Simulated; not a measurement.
# NiPt3: further runs on a relaxed guess, part 2 of 3

This session takes a relaxed cell of NiPt3 and sets out to see how the gap depends on the functional.

DFT PBE, scalar-relativistic, plane waves, PAW. The steps go on from the part before.

**4. Can this result be trusted?**

The program finished normally, with warnings (given moment on shells, seeded moment not kept, stability check not made). Its log warns: «where an SCF of this run starts from atoms to list the orders of its open shells, Pt (sites 1, 2, 3 ...»

Look at the input: magnetization.initial_magnetization is 40. What could go wrong: unrealistic starting moment. The run ends with a total moment of 2.09 μB. Here it did no harm, as the sound run's energy shows (within 1 meV an atom).

The way back: delete magnetization.initial_magnetization (the default then holds).

| run | ending | energy change | pressure (GPa) | gap (eV) | abs. moment (μB) | force (eV/Å) | cycles | time |
| --- | --- | --- | --- | --- | --- | --- | --- | --- |
| step 2 | converged | 0 | -5.1 | 0.00 | 2.35 | 0.09 | 20 | 3.1 min |
| altered | converged | 0.0 meV/atom | -5.1 | 0.00 | 2.35 | 0.09 | 22 | 2.8 min |

The changed input (spin start) leaves the energy the same to the digits printed.

**5. Level of theory: LDA**

input.yaml

```yaml
crystal:
  lattice:
    - [2.7666663546, 0.0, 0.0]
    - [0.0, 2.7666663546, 0.0]
    - [0.0, 0.0, 7.5994041472]
  atoms:
    - { symbol: Ni, position: [0.0, 0.0, 0.0], spin: 0.96 }
    - { symbol: Pt, position: [0.5, 0.5, 0.2295475364], spin: 0.38 }
    - { symbol: Pt, position: [0.0, 0.0, 0.5], spin: 0.24 }
    - { symbol: Pt, position: [0.5, 0.5, 0.7704524636], spin: 0.38 }
basis:
  ecutwfc: 420
kpoints:
  mp_grid: { grid: [16, 16, 6] }
  band_path:
    path:
      - [[0.0, 0.0, 0.0], [0.0, 0.5, 0.0], [0.5, 0.5, 0.0], [0.0, 0.0, 0.0], [0.0, 0.0, 0.5], [0.0, 0.5, 0.5], [0.5, 0.5, 0.5], [0.0, 0.0, 0.5]]
      - [[0.0, 0.5, 0.0], [0.0, 0.5, 0.5]]
      - [[0.5, 0.5, 0.0], [0.5, 0.5, 0.5]]
    npoints: 14
hamiltonian:
  xc: lda
scf:
  occupations: { method: gaussian, width: 0.1 }
  n_extra_bands: 10
output:
  forces: true
  stress: true
  eigenvalues: true
  populations: true
  dos: { projected: true, de: 0.02, nscf_kmesh: { grid: [20, 20, 8] } }
  bader: true
  write_density: true
  write_potential: true
  elf: true
  volumetric_format: npy
magnetization:
  spin_polarized: true
```

Launch:

```sh
$ dft run input.yaml --threads 1 --pin off --max-ram 2560MiB --backend cpu --events-out ev --progress --plain --runs-dir out
```

What it wrote:

```text
Warning: RAYON_NUM_THREADS=1 ignored (pool sized by the plan → 1); use --threads N
scf.n_extra_bands = 10 over 36 filled bands (N_el = 72.0): the run solves 46 bands
Engine: dft, x86_64-unknown-linux-gnu
Pseudopotentials: kind: paw
Pseudopotential: Ni, paw, valence charge 18, recommended cutoff 420 eV (normal), Ni.paw
Pseudopotential: Pt, paw, valence charge 18, recommended cutoff 420 eV (normal), Pt.paw
Functional definition: SPW92
  exchange = slater_x
  correlation = pw_c
Crystal: 4 atoms, lattice volume = 58.169 Å³
Basis set: ecut = 420 eV, 1173 PW (Γ)
Bands: 46, of which v1, the nominal top of the filled ones, is band 36 counted from 1 (35 counted from 0)
Symmetry: 16 space group operations
Space group: P4/mmm (ITA 123), of the structure as read, at distance tolerance 3.9e-5 Å
Magnetic group: BNS 123.339 (UNI 999), of the structure as read, at distance tolerance 3.9e-5 Å
k-points: 180 of 1536
Non-local potential: Ni, projectors of the file, l = 0: 3, l = 1: 2, l = 2: 3, l = 3: 1
Non-local potential: Pt, projectors of the file, l = 0: 3, l = 1: 2, l = 2: 2, l = 3: 1
PAW form: soft (Blöchl's): semilocal exchange-correlation on the pseudo side does not see the compensation charge
PAW frozen core: Ni, regenerated for the run's functional, and the local potential with it (the file was generated under x = pbe(κ = 0.804, μ = 0.2195149727645171), c = pbe(β = 0.06672455060314922))
PAW frozen core: Pt, regenerated for the run's functional, and the local potential with it (the file was generated under x = pbe(κ = 0.804, μ = 0.2195149727645171), c = pbe(β = 0.06672455060314922))
PAW one-centre angular grid: Ni, 590 points (default); XC on 64 Gauss nodes
PAW one-centre angular grid: Pt, 590 points (default); XC on 64 Gauss nodes
Initial density: superposition of atomic densities (chi_scale 0.1, normalization cell)
Starting moments: Σ|m| = 1.96 μB on 4 of 4 sites
Initial wavefunctions: pseudopotential atomic-orbital guess
Functional: x = slater, c = lda
SCF iter   1: F=—  HF=-42507.595464 eV  |F-HF|=—  |Δ(HF+E_count)|=         —  Δρ=4.66e-2 (↑4.44e-2 ↓4.66e-2)  dr2=6.76e0  dr2_m=5.79e-2  M=1.356 μB ∫|m|=1.375 μB  β_m=0.30  ethr=3.10e-3  ⟨swp⟩=5.5  Hψ=54639  notcnv=0  defer=264
Mixer restart at iter 1: flushing history
preconditioner: auto → Kerker (q_TF=auto, 2.827 Å⁻¹)  [metal: Δε(μ)=0.001 eV  Ē_g=10.166 eV  σ=0.100 eV  W_gap=0.01  n_scr=26 (ndim 8)  ℏωp=30.8 eV  f_vac=0.000  D(μ)=6.68/eV (n_scr^D=78)]
spin=Collinear: Kerker preconditioning applied to the charge; magnetization (m = ρ↑ − ρ↓) channel mixes plain (no charge-response kernel on spin).
SCF iter   2: F=—  HF=-42507.846830 eV  |F-HF|=—  |Δ(HF+E_count)|=   2.51e-1  Δρ=4.34e-2 (↑3.38e-2 ↓4.34e-2)  dr2=5.24e0  dr2_m=1.68e-1  M=1.118 μB ∫|m|=1.141 μB  β_m=0.65  ethr=3.10e-3  ⟨swp⟩=2.0  Hψ=21585  notcnv=0  defer=1204
SCF iter   3: F=—  HF=-42508.600341 eV  |F-HF|=—  |Δ(HF+E_count)|=   7.54e-1  Δρ=2.22e-2 (↑2.22e-2 ↓1.53e-2)  dr2=7.91e-1  dr2_m=1.05e-2  M=0.882 μB ∫|m|=0.915 μB  β_m=0.65  ethr=3.10e-3  ⟨swp⟩=3.0  Hψ=30130  notcnv=0  defer=1204
SCF iter   4: F=—  HF=-42508.530763 eV  |F-HF|=—  |Δ(HF+E_count)|=   6.96e-2  Δρ=3.79e-2 (↑1.30e-2 ↓3.79e-2)  dr2=1.98e0  dr2_m=9.93e-2  M=0.535 μB ∫|m|=0.564 μB  β_m=0.53  ethr=1.10e-3  ⟨swp⟩=2.1  Hψ=34890  notcnv=0  defer=1212
SCF iter   5: F=—  HF=-42508.285603 eV  |F-HF|=—  |Δ(HF+E_count)|=   2.45e-1  Δρ=1.39e-2 (↑4.89e-3 ↓1.39e-2)  dr2=7.31e-2  dr2_m=3.82e-2  M=0.917 μB ∫|m|=0.949 μB  β_m=0.76  ethr=1.10e-3  ⟨swp⟩=2.3  Hψ=23237  notcnv=0  defer=1216
SCF iter   6: F=—  HF=-42508.327996 eV  |F-HF|=—  |Δ(HF+E_count)|=   4.24e-2  Δρ=1.31e-2 (↑7.84e-3 ↓1.31e-2)  dr2=1.76e-2  dr2_m=5.67e-2  M=1.240 μB ∫|m|=1.285 μB  β_m=0.52  ethr=1.01e-4  ⟨swp⟩=2.0  Hψ=27121  notcnv=0  defer=1201
SCF iter   7: F=—  HF=-42508.337528 eV  |F-HF|=—  |Δ(HF+E_count)|=   9.53e-3  Δρ=9.85e-3 (↑2.43e-3 ↓9.85e-3)  dr2=9.33e-2  dr2_m=9.36e-3  M=1.249 μB ∫|m|=1.302 μB  β_m=0.70  ethr=2.44e-5  ⟨swp⟩=2.0  Hψ=29246  notcnv=0  defer=1203
SCF iter   8: F=—  HF=-42508.332048 eV  |F-HF|=—  |Δ(HF+E_count)|=   5.48e-3  Δρ=3.60e-3 (↑2.09e-3 ↓3.60e-3)  dr2=2.05e-2  dr2_m=4.20e-4  M=1.317 μB ∫|m|=1.372 μB  β_m=0.59  ethr=2.44e-5  ⟨swp⟩=1.1  Hψ=19399  notcnv=0  defer=1198
SCF iter   9: F=—  HF=-42508.330547 eV  |F-HF|=—  |Δ(HF+E_count)|=   1.50e-3  Δρ=5.46e-4 (↑4.28e-4 ↓5.46e-4)  dr2=4.18e-4  dr2_m=2.84e-5  M=1.365 μB ∫|m|=1.422 μB  β_m=0.71  ethr=2.44e-5  ⟨swp⟩=1.3  Hψ=16783  notcnv=0  defer=1199
SCF iter  10: F=—  HF=-42508.330520 eV  |F-HF|=—  |Δ(HF+E_count)|=   2.74e-5  Δρ=3.74e-4 (↑2.53e-4 ↓3.74e-4)  dr2=1.08e-5  dr2_m=4.95e-5  M=1.369 μB ∫|m|=1.426 μB  β_m=0.85  ethr=5.81e-7  ⟨swp⟩=1.4  Hψ=16862  notcnv=0  defer=1199
SCF iter  11: F=—  HF=-42508.330527 eV  |F-HF|=—  |Δ(HF+E_count)|=   7.03e-6  Δρ=1.89e-4 (↑1.89e-4 ↓9.33e-5)  dr2=8.70e-6  dr2_m=9.96e-6  M=1.370 μB ∫|m|=1.427 μB  β_m=0.77  ethr=1.50e-8  ⟨swp⟩=2.0  Hψ=25171  notcnv=0  defer=1199
SCF iter  12: F=—  HF=-42508.330526 eV  |F-HF|=—  |Δ(HF+E_count)|=   1.05e-6  Δρ=6.39e-5 (↑6.39e-5 ↓6.22e-5)  dr2=4.93e-8  dr2_m=2.10e-6  M=1.372 μB ∫|m|=1.429 μB  β_m=0.88  ethr=1.21e-8  ⟨swp⟩=1.5  Hψ=17854  notcnv=0  defer=1199
SCF iter  13: F=—  HF=-42508.330526 eV  |F-HF|=—  |Δ(HF+E_count)|=   1.78e-7  Δρ=8.76e-6 (↑3.07e-6 ↓8.76e-6)  dr2=3.51e-8  dr2_m=1.57e-8  M=1.373 μB ∫|m|=1.430 μB  β_m=0.94  ethr=6.85e-11  ⟨swp⟩=2.0  Hψ=29742  notcnv=0  defer=1199
SCF iter  14: F=—  HF=-42508.330526 eV  |F-HF|=—  |Δ(HF+E_count)|=   4.42e-9  Δρ=1.97e-6 (↑5.54e-7 ↓1.97e-6)  dr2=1.95e-9  dr2_m=6.25e-10  M=1.373 μB ∫|m|=1.430 μB  β_m=0.97  ethr=4.87e-11  ⟨swp⟩=2.0  Hψ=19924  notcnv=0  defer=1199
SCF iter  15: F=-42508.330526 eV  HF=-42508.330526 eV  |F-HF|=2.40e-10  |Δ(HF+E_count)|=  2.18e-11  Δρ=4.35e-7 (↑2.61e-7 ↓4.35e-7)  dr2=3.09e-10  dr2_m=1.65e-11  M=1.373 μB ∫|m|=1.430 μB  ethr=2.71e-12  ⟨swp⟩=10.9  Hψ=94166  notcnv=0
SCF 1 converged in 15 iterations: F = -42508.330526 eV  dr2 = 3.09e-10
NSCF: frozen V_eff on 129 k-points
NSCF: frozen V_eff on 330 k-points
SCF converged after 15 iterations
Magnetization: 1.3728 μB (36.6864 up, 35.3136 down)
Absolute magnetization: 1.4305 μB (∫|ρ↑−ρ↓|, with the PAW one-centre terms)
Spin contamination: 0.0226 ħ² per cell (⟨S²⟩ above its minimum at these occupations)
Per-site moments (μB) at R_I (Å): [(0.6957254148971642, 1.0812094930828386), (0.261998914704748, 1.0812094930828386), (0.1628947653329892, 1.1412498712725), (0.26199891470474823, 1.0812094930828389)]
Free energy (F): -42508.330526 eV
Harris-Foulkes:  -42508.330526 eV  (|F-HF|=2.40e-10)
Internal energy: -42508.295273 eV  (E = F + TS)
E sigma→0 (E₀):  -42508.312899 eV
Entropy (-TS):   -0.035253 eV (-8.813 meV/atom)
Fermi energy:    20.928917 eV
--- Per-component energies (eV) ---
  E_band       = -737.079087
  E_kinetic    = 2193.255848
  E_local      = -8322.045865  (includes V_loc(G=0)·N_el)
  E_nonlocal   = 1260.711865
  E_hartree    = 3279.048682
  E_xc         = -864.093937
  E_vxc        = -1015.542793  (∫ρ·V_xc dr)
  E_paw        = -29096.676749  (= ΣΔE_a)
  E_vpaw       = -1411.556525  (= ΣTr[D̂ρ^β])
  E_aug_tail   = 0.000943  (compensation charges beyond the density's cutoff)
  E_ewald      = -10960.321789
  E_core_change = 1.825729  (= ΣΔE_core)
  E_smearing   = -0.035253  (= −TS)
  E_closure    = 0.000000  (closes the sum)
  Σ components = -42508.330526   (vs F -42508.330526, Δ=0.00e0)
--- Forces (eV/Å), atoms counted from 1 ---
  atom   1  Ni    -0.00000000    -0.00000000     0.00000000
  atom   2  Pt    -0.00000000     0.00000000     0.02036482
  atom   3  Pt     0.00000000     0.00000000     0.00000000
  atom   4  Pt     0.00000000     0.00000000    -0.02036482
  max |Σ_I F_I| component: 3.47e-18 eV/Å
--- Stress (GPa, compression-positive) ---
      -16.012074      -0.000000       0.000000
       -0.000000     -16.012074      -0.000000
        0.000000      -0.000000     -15.960040
  P = ⅓ Tr σ = -15.9947 GPa (-159.947 kbar)
--- Band table (eV; the first three rows and the last of 360) ---
  k-point 0 ↑: bands = ["-81.7184", "-77.6346", "-77.6337", "-77.4988", "-42.6043", "-42.4778", "-42.4778", "-31.8119", "-31.7342", "-31.6565", "-31.6565", "-31.6435", "-31.6435", "-31.5313", "-31.4839", "-31.4839", "11.2174", "13.5798", "14.0072", "14.8081", "15.2808", "15.6291", "16.3371", "17.6771", "17.6771", "18.3098", "18.3649", "18.7007", "18.8888", "18.8888", "19.0872", "19.0872", "19.2674", "19.8168", "20.0961", "20.1875", "20.8720", "21.1016", "21.1016", "23.5117", "30.1347", "32.2963", "32.2963", "36.6782", "37.2114", "37.4520"]
  k-point 1 ↑: bands = ["-81.7184", "-77.6346", "-77.6337", "-77.4988", "-42.6043", "-42.4778", "-42.4778", "-31.8137", "-31.7317", "-31.6564", "-31.6564", "-31.6435", "-31.6435", "-31.5321", "-31.4839", "-31.4839", "11.3068", "13.2110", "14.1554", "14.8322", "15.3576", "15.5540", "16.3997", "17.7091", "17.7091", "18.4127", "18.5593", "18.6027", "18.6027", "18.6881", "19.2776", "19.4250", "19.4250", "19.8024", "19.9842", "20.3122", "20.8490", "21.0033", "21.0033", "23.0090", "30.7650", "32.4972", "32.4972", "36.3690", "36.3690", "36.3909"]
  k-point 2 ↑: bands = ["-81.7184", "-77.6346", "-77.6337", "-77.4988", "-42.6043", "-42.4778", "-42.4778", "-31.8169", "-31.7269", "-31.6564", "-31.6564", "-31.6435", "-31.6435", "-31.5336", "-31.4839", "-31.4839", "11.5638", "12.6270", "14.2698", "14.8924", "15.4130", "15.4465", "16.5047", "17.7990", "17.7990", "18.3089", "18.3089", "18.5371", "18.6623", "19.1807", "19.3003", "19.8271", "19.8687", "19.8687", "19.8737", "20.4617", "20.7348", "20.7348", "20.7871", "21.9120", "32.2313", "33.0699", "33.0699", "35.1175", "35.1175", "36.1165"]
  k-point 179 ↓: bands = ["-80.8901", "-77.4645", "-77.4644", "-77.3875", "-41.7787", "-41.7255", "-41.7255", "-31.7451", "-31.7451", "-31.7044", "-31.7044", "-31.5833", "-31.5833", "-31.5075", "-31.5007", "-31.4638", "14.7482", "14.9184", "14.9802", "15.2245", "15.2245", "16.3676", "16.3676", "16.7677", "18.7191", "18.7191", "19.8214", "19.8214", "20.1347", "20.5462", "20.5517", "20.5709", "20.8414", "21.6817", "21.6866", "21.7448", "25.4603", "25.4603", "25.5450", "25.5450", "28.3038", "28.7877", "28.8412", "29.5931", "30.4745", "31.0780"]
--- Löwdin populations: 4 sites ---
  site symbol       q [e]    m [muB]
     0     Ni     17.6160     0.6781
     1     Pt     17.9211     0.2782
     2     Pt     17.8915     0.1652
     3     Pt     17.9211     0.2782
  spilling = 0.009030 (of n_electrons = 72.000000)
--- Bader charges: 4 sites ---
  site symbol  charge [e]  shift [e]    m [muB]
     0     Ni      0.3526     0.0049     0.6888
     1     Pt     -0.1650     0.0025     0.2608
     2     Pt     -0.0226     0.0000     0.1623
     3     Pt     -0.1650     0.0025     0.2608
  estimated error of the sums over rays = 5.7e-4 e
```

It took 89 s on 1 thread of AMD EPYC 9R45 (Zen 5), shared host; peak memory 0.97 GiB.

Site by site:

| atom | moment in the atom's sphere (μB) | Löwdin electrons | Bader charge (e) | Bader volume (Å³) |
| --- | --- | --- | --- | --- |
| Ni1 | 0.70 | 17.62 | +0.35 | 10.2 |
| Pt2 | 0.26 | 17.92 | -0.17 | 16.1 |
| Pt3 | 0.16 | 17.89 | -0.02 | 15.8 |
| Pt4 | 0.26 | 17.92 | -0.17 | 16.1 |

The Löwdin counts miss 0.65 of the 72 electrons, which the atomic orbitals do not span, so they are no charges.

From bands.tsv, the levels nearest the Fermi level at the path's corners, in eV from the Fermi level:

```
point  band 35 up  band 34 dn  band 36 up  band 35 dn  band 36 dn  band 37 up  band 37 dn  band 38 up
    Γ       -0.83       -0.66       -0.74       -0.58       -0.51       -0.06        0.21        0.17
    X       -0.27       -0.23       -0.21       -0.08        0.20       -0.05        0.22       -0.05
    M        0.57        0.75        0.71        0.76        0.82        1.75        1.79        1.75
    Γ       -0.83       -0.66       -0.74       -0.58       -0.51       -0.06        0.21        0.17
    Z       -0.71       -0.35       -0.49       -0.35       -0.15       -0.49       -0.15       -0.39
    R       -0.64       -0.48       -0.51       -0.17       -0.02        0.12        0.57        1.59
    A        0.57        0.75        0.71        0.76        0.82        4.35        4.53        4.35
    Z       -0.71       -0.35       -0.49       -0.35       -0.15       -0.49       -0.15       -0.39
    X       -0.27       -0.23       -0.21       -0.08        0.20       -0.05        0.22       -0.05
    R       -0.64       -0.48       -0.51       -0.17       -0.02        0.12        0.57        1.59
    M        0.57        0.75        0.71        0.76        0.82        1.75        1.79        1.75
    A        0.57        0.75        0.71        0.76        0.82        4.35        4.53        4.35
```

Counts of states by energy window (eV from the Fermi level), total and by projection:

```csv
from,to,total,Ni 3d,Pt 6s,Pt 5d
-8,-7,0.65,0.00,0.45,0.09
-7,-6,2.39,0.06,0.78,1.38
-6,-5,4.95,0.25,0.44,4.00
-5,-4,4.99,0.47,0.15,4.23
-4,-3,6.51,0.94,0.25,5.09
-3,-2,6.11,1.55,0.21,4.10
-2,-1,6.76,2.71,0.15,3.70
-1,0,7.25,2.81,0.13,4.18
0,1,3.05,0.83,0.21,1.85
1,2,1.11,0.12,0.29,0.41
2,3,1.15,0.07,0.37,0.30
3,4,0.98,0.04,0.30,0.16
4,5,0.85,0.02,0.23,0.09
5,6,1.15,0.03,0.46,0.09
```

A further 32 or so states lie below the table's range.

Density in a lattice plane of the grid's cell (edges 2.77 and 7.60 Å, at 0.000 of the third edge), which holds Ni and Pt.

Ten even steps from ' ' (0.14 e/Å³) to '@' (60.50 e/Å³):
```
::..          ..
                
                
                
                
                
                
                
....          ..
....          ..
....          ..
                
                
                
                
                
                
                
::..          ..
@@--          --
```
Columns run along the first of these edges and rows up along the second, over one cell in 8 and 20 even steps from the bottom left corner. Atoms in the plane (fractional): Ni at (0.00, 0.00), Pt at (0.00, 0.50).

ELF in the same plane.

Ten even steps from ' ' (0.13) to '@' (0.73):
```
++--..  ..  ..--
::..  ..::..  ..
    ..::::::..  
    ..::::::..  
    ..::::::..  
    ....::....  
::::..........::
**++::......::++
@@%%++::::::++%%
%%@@**::::::**@@
@@%%++::::::++%%
**++::......::++
::::..........::
    ....::....  
    ..::::::..  
    ..::::::..  
    ..::::::..  
::..  ..::..  ..
++--..  ..  ..--
@@**::      ::**
```
Columns run along the first of these edges and rows up along the second, over one cell in 8 and 20 even steps from the bottom left corner. Atoms in the plane (fractional): Ni at (0.00, 0.00), Pt at (0.00, 0.50).

Both are smooth fields of the valence electrons: close to the nuclei they are not physical.

Spin density (up less down) in a lattice plane of the grid's cell (edges 2.77 and 7.60 Å, at 0.000 of the third edge), which holds Ni and Pt.

Values in e/Å³, 12 rows by 6 columns:
```
0.03 0.06 0.00 0.00 0.00 0.06
0.00 0.00 0.00 0.00 0.00 0.00
0.00 0.00 0.00 0.00 0.00 0.00
0.00 0.00 0.00 0.00 0.00 0.00
0.03 0.04 0.01 0.00 0.01 0.04
0.07 0.04 0.01 0.00 0.01 0.04
0.03 0.04 0.01 0.00 0.01 0.04
0.00 0.00 0.00 0.00 0.00 0.00
0.00 0.00 0.00 0.00 0.00 0.00
0.00 0.00 0.00 0.00 0.00 0.00
0.03 0.06 0.00 0.00 0.00 0.06
2.90 0.36 0.01 0.00 0.01 0.36
```
Columns run along the first of these edges and rows up along the second, over one cell in 6 and 12 even steps from the bottom left corner. Atoms in the plane (fractional): Ni at (0.00, 0.00), Pt at (0.00, 0.50).

[end of part 2 of 3]
